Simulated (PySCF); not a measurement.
# FGe₂H₇Si: NMR shifts, electronic excitations and K edges in gas and solvents, part 2 of 2

PySCF 2.14.0. Atoms count from 0. Earlier steps stand in the parts before.

**6. Ultraviolet spectrum: CAM-B3LYP/def2-SVPD in dichloromethane**

What the job is given:

```
{"job": {"kind": "uv", "xc": "CAM-B3LYP", "basis": "def2-SVPD", "solvent": "dichloromethane", "nstates": 6, "ntriplets": 0}, "charge": 0, "multiplicity": 1}
F      1.464949    -1.569096    -0.760768
Ge     1.924996    -0.169561     0.200531
Ge    -0.165424     1.037325     0.426650
Si    -1.788633    -0.475145    -0.441388
H      2.490100    -0.739902     1.515203
H      3.026079     0.542135    -0.607189
H     -0.431578     1.384168     1.903438
H     -0.106232     2.345446    -0.384324
H     -1.707253    -1.758712     0.314904
H     -3.163211     0.094592    -0.297161
H     -1.505500    -0.716937    -1.885639
```

With the program's defaults for keys left out, this is: TDDFT CAM-B3LYP/def2-SVPD, vertical, IEF-PCM dichloromethane (non-equilibrium linear response), core orbitals frozen in the response.

The program printed:

```text
coarse grid: 43848 points
cycle   1  E = -4547.0383919375  dE = -1.367e+00  |g| = 7.520e-01  |ddm| = 3.433e+00
cycle   2  E = -4546.9813771203  dE =  5.701e-02  |g| = 1.009e+00  |ddm| = 1.392e+00
cycle   3  E = -4547.1214768406  dE = -1.401e-01  |g| = 9.922e-02  |ddm| = 7.257e-01
cycle   4  E = -4547.1228228949  dE = -1.346e-03  |g| = 2.713e-02  |ddm| = 1.097e-01
cycle   5  E = -4547.1229421634  dE = -1.193e-04  |g| = 3.378e-03  |ddm| = 3.968e-02
cycle   6  E = -4547.1229461667  dE = -4.003e-06  |g| = 9.852e-04  |ddm| = 1.032e-02
final grid: 87216 points
cycle   7  E = -4547.1228838415  dE = -2.049e-07  |g| = 9.298e-04  |ddm| = 2.862e-03
cycle   8  E = -4547.1228838523  dE = -1.079e-08  |g| = 9.615e-04  |ddm| = 1.582e-03
cycle   9  E = -4547.1228839457  dE = -9.342e-08  |g| = 6.501e-05  |ddm| = 7.696e-04
cycle  10  E = -4547.1228839467  dE = -9.832e-10  |g| = 2.867e-05  |ddm| = 8.939e-05
converged SCF energy = -4547.1228839467

Static polarisability (au): isotropic 127.818, principal 111.724 121.324 150.406

Singlet excitations
state   eV       nm        f      main configurations
  1   6.0821    203.9   0.12568   H->L 0.87
  2   6.8990    179.7   0.00904   H->L+3 0.91
  3   6.9705    177.9   0.51115   H->L+1 0.93
  4   7.1482    173.4   0.09417   H->L+2 0.87
  5   7.2111    171.9   0.23051   H-1->L 0.75
  6   7.4436    166.6   0.01975   H-2->L 0.67, H-3->L 0.20
```

It took 55 s on 1 thread of Intel Xeon at 2.50GHz, shared host; peak memory 0.86 GiB.

In short: HOMO -8.99 eV, LUMO 0.25 eV; lowest singlet 6.08 eV.

**7. Excited states and response: CAM-B3LYP/def2-SVPD in dimethylsulfoxide**

Settings changed since step 6:

```diff
@@ -1,2 +1,2 @@
-{"job": {"kind": "uv", "xc": "CAM-B3LYP", "basis": "def2-SVPD", "solvent": "dichloromethane", "nstates": 6, "ntriplets": 0}, "charge": 0, "multiplicity": 1}
+{"job": {"kind": "uv", "xc": "CAM-B3LYP", "basis": "def2-SVPD", "solvent": "dimethylsulfoxide", "nstates": 6, "ntriplets": 0}, "charge": 0, "multiplicity": 1}
 F      1.464949    -1.569096    -0.760768
```

With the program's defaults for keys left out, this is: TDDFT CAM-B3LYP/def2-SVPD, vertical, IEF-PCM dimethylsulfoxide (non-equilibrium linear response), core orbitals frozen in the response.

The program printed:

```text
coarse grid: 43848 points
cycle   1  E = -4547.0397058978  dE = -1.369e+00  |g| = 7.508e-01  |ddm| = 3.434e+00
cycle   2  E = -4546.9847137354  dE =  5.499e-02  |g| = 1.001e+00  |ddm| = 1.387e+00
cycle   3  E = -4547.1222139092  dE = -1.375e-01  |g| = 9.784e-02  |ddm| = 7.186e-01
cycle   4  E = -4547.1235270223  dE = -1.313e-03  |g| = 2.685e-02  |ddm| = 1.084e-01
cycle   5  E = -4547.1236443399  dE = -1.173e-04  |g| = 3.392e-03  |ddm| = 4.001e-02
cycle   6  E = -4547.1236484284  dE = -4.089e-06  |g| = 9.635e-04  |ddm| = 1.051e-02
final grid: 87216 points
cycle   7  E = -4547.1235860229  dE = -2.075e-07  |g| = 9.039e-04  |ddm| = 2.831e-03
cycle   8  E = -4547.1235860345  dE = -1.159e-08  |g| = 9.321e-04  |ddm| = 1.535e-03
cycle   9  E = -4547.1235861213  dE = -8.677e-08  |g| = 6.065e-05  |ddm| = 7.467e-04
cycle  10  E = -4547.1235861222  dE = -8.777e-10  |g| = 2.901e-05  |ddm| = 8.895e-05
converged SCF energy = -4547.1235861222

Static polarisability (au): isotropic 134.442, principal 119.013 127.724 156.587

Singlet excitations
state   eV       nm        f      main configurations
  1   6.0775    204.0   0.13095   H->L 0.87
  2   6.9031    179.6   0.01307   H->L+3 0.91
  3   6.9658    178.0   0.53527   H->L+1 0.93
  4   7.1534    173.3   0.11757   H->L+2 0.83, H-1->L 0.09
  5   7.2086    172.0   0.21314   H-1->L 0.72, H->L+2 0.09
  6   7.4424    166.6   0.02106   H-2->L 0.67, H-3->L 0.20
```

Wall time 60 s (1 thread of Intel Xeon at 2.50GHz, shared host); peak memory 0.88 GiB.

This run: HOMO -8.97 eV, LUMO 0.27 eV; lowest singlet 6.08 eV.

**8. K-edge absorption: BHandHLYP/def2-SVPD+aug-pcX-1+pcseg-1**

Settings changed since step 7:

```diff
@@ -1,2 +1,2 @@
-{"job": {"kind": "uv", "xc": "CAM-B3LYP", "basis": "def2-SVPD", "solvent": "dimethylsulfoxide", "nstates": 6, "ntriplets": 0}, "charge": 0, "multiplicity": 1}
+{"job": {"kind": "xas", "xc": "BHandHLYP", "basis": {"default": "aug-pcX-1", "H": "pcseg-1", "Ge": "def2-SVPD", "Si": "def2-SVPD"}}, "charge": 0, "multiplicity": 1}
 F      1.464949    -1.569096    -0.760768
```

Method: core-valence-separated TDA BHandHLYP/aug-pcX-1 H:pcseg-1 Ge:def2-SVPD Si:def2-SVPD, K edges, non-relativistic, gas phase.

The program printed:

```text
coarse grid: 43848 points
cycle   1  E = -4546.8050452967  dE = -1.404e+00  |g| = 6.670e-01  |ddm| = 3.171e+00
cycle   2  E = -4546.7702357570  dE =  3.481e-02  |g| = 8.828e-01  |ddm| = 1.055e+00
cycle   3  E = -4546.8790299388  dE = -1.088e-01  |g| = 6.687e-02  |ddm| = 5.708e-01
cycle   4  E = -4546.8796099238  dE = -5.800e-04  |g| = 2.932e-02  |ddm| = 8.818e-02
cycle   5  E = -4546.8797209711  dE = -1.110e-04  |g| = 2.941e-03  |ddm| = 2.435e-02
cycle   6  E = -4546.8797232949  dE = -2.324e-06  |g| = 6.492e-04  |ddm| = 5.593e-03
final grid: 87216 points
cycle   7  E = -4546.8796903650  dE = -1.033e-07  |g| = 5.970e-04  |ddm| = 1.646e-03
cycle   8  E = -4546.8796903677  dE = -2.663e-09  |g| = 6.098e-04  |ddm| = 9.262e-04
cycle   9  E = -4546.8796904129  dE = -4.518e-08  |g| = 6.230e-05  |ddm| = 4.303e-04
cycle  10  E = -4546.8796904135  dE = -6.057e-10  |g| = 1.344e-05  |ddm| = 5.513e-05
converged SCF energy = -4546.8796904135

F K edge
   eV          f      from atoms
  682.942   0.02107   F0
  685.374   0.00305   F0
  685.480   0.00598   F0
  685.741   0.00575   F0
  686.490   0.00025   F0
  686.765   0.00399   F0
  686.949   0.00482   F0
  687.126   0.00398   F0
```

It took 21 s on 1 thread of Intel Xeon at 2.50GHz, shared host; peak memory 0.69 GiB.

**9. Run by run: NMR shifts**

Shifts (ppm), means over like atoms, with basis size and wall time:

```csv
run,H4,H8,H6,F0,Ge1,Ge2,Si3,functions,time
PBE0/pcSseg-1 in dichloromethane,5.97,3.74,3.74,-272.3,39,-339,-100.7,158,47 s
PBE0/pcSseg-1 in dimethylsulfoxide,5.99,3.73,3.75,-272.8,40,-338,-100.7,158,41 s
```

The continuum's effect on the ground state:

```csv
solvent,ε,polarisation energy (Eh),μ (D)
dichloromethane,8.93,-0.0041,2.53
dimethylsulfoxide,46.83,-0.0049,2.65
```

**10. Comparing the runs: electronic excitations**

Excitations and ground-state properties, with basis size and wall time:

```csv
run,lowest singlet (eV),brightest (eV),f,gap (eV),α (Å³),μ (D),functions,time
CAM-B3LYP/def2-SVPD,6.11,7.03,0.256,9.27,14.30,2.13,179,74 s
CAM-B3LYP/def2-SVPD in dichloromethane,6.08,6.97,0.511,9.25,18.94,2.79,179,55 s
CAM-B3LYP/def2-SVPD in dimethylsulfoxide,6.08,6.97,0.535,9.24,19.92,2.93,179,60 s
```

The continuum's effect on the ground state:

| solvent | ε | polarisation energy (Eh) | μ (D) |
| --- | --- | --- | --- |
| dichloromethane | 8.93 | -0.0046 | 2.79 |
| dimethylsulfoxide | 46.83 | -0.0056 | 2.93 |

**11. Outcome**

The summary covers parts 1 to 2.

```
                                                                               quantity                                                  value
                                                                            point group                                                     C1
                                                   rotational constants (main isotopes)                                   3.00, 1.24, 0.91 GHz
1H shifts against TMS (PBE0/pcSseg-1, dichloromethane, means over atoms taken as alike)                                   5.97, 3.74, 3.74 ppm
                              19F shifts against CFCl3 (PBE0/pcSseg-1, dichloromethane)                                             -272.3 ppm
                             73Ge shifts against GeMe4 (PBE0/pcSseg-1, dichloromethane)                                           39, -339 ppm
                               29Si shifts against TMS (PBE0/pcSseg-1, dichloromethane)                                             -100.7 ppm
                                                   lowest singlet (CAM-B3LYP/def2-SVPD)                            6.11 eV (203 nm), f = 0.077
                                               brightest single state of those computed                            state 3, 7.03 eV, f = 0.256
                                                                               F K edge  first line 682.94 eV, strongest 682.94 eV (f = 0.021)
                                                              range of the shift of Ge1                                           39 to 40 ppm
                                                            range of the lowest singlet                                        6.08 to 6.11 eV
```

**Reading.** The start of the PBE0/def2-SVP relaxation was shaken at random by about 0.01 Å, so part of the energy gained, and of the first lengths quoted, undoes that. Relaxing lowered the energy by 0.313 eV in 12 steps; the close pair that moved most is Ge2–Si3, from 2.314 to 2.382 Å. At PBE0/pcSseg-1: The widest tensor belongs to Ge1: span 540 ppm, with a paramagnetic part of -1464 ppm. The first singlet state (HOMO→LUMO 0.84) lies at 6.11 eV and is bright; of the 6 states computed, the strongest absorption comes from state 3 at 7.03 eV. At the F edge the strongest single line lifts a 1s electron of F0 into several orbitals, led by LUMO (weight 0.60), and it is the first line. Absolute edge energies from this method are off by several eV; spacings are better. Across the 2 runs the shift of Ge1 moves most, between 39 (PBE0/pcSseg-1 in dichloromethane) and 40 ppm (PBE0/pcSseg-1 in dimethylsulfoxide). The lowest singlet runs from 6.08 eV (CAM-B3LYP/def2-SVPD in dimethylsulfoxide) to 6.11 eV (CAM-B3LYP/def2-SVPD), while the orbital gap spans 9.24 to 9.27 eV. The lowest state need not be the same one in every run. Spin-orbit coupling is left out, which matters for shieldings and couplings at and beside the heavy atoms.
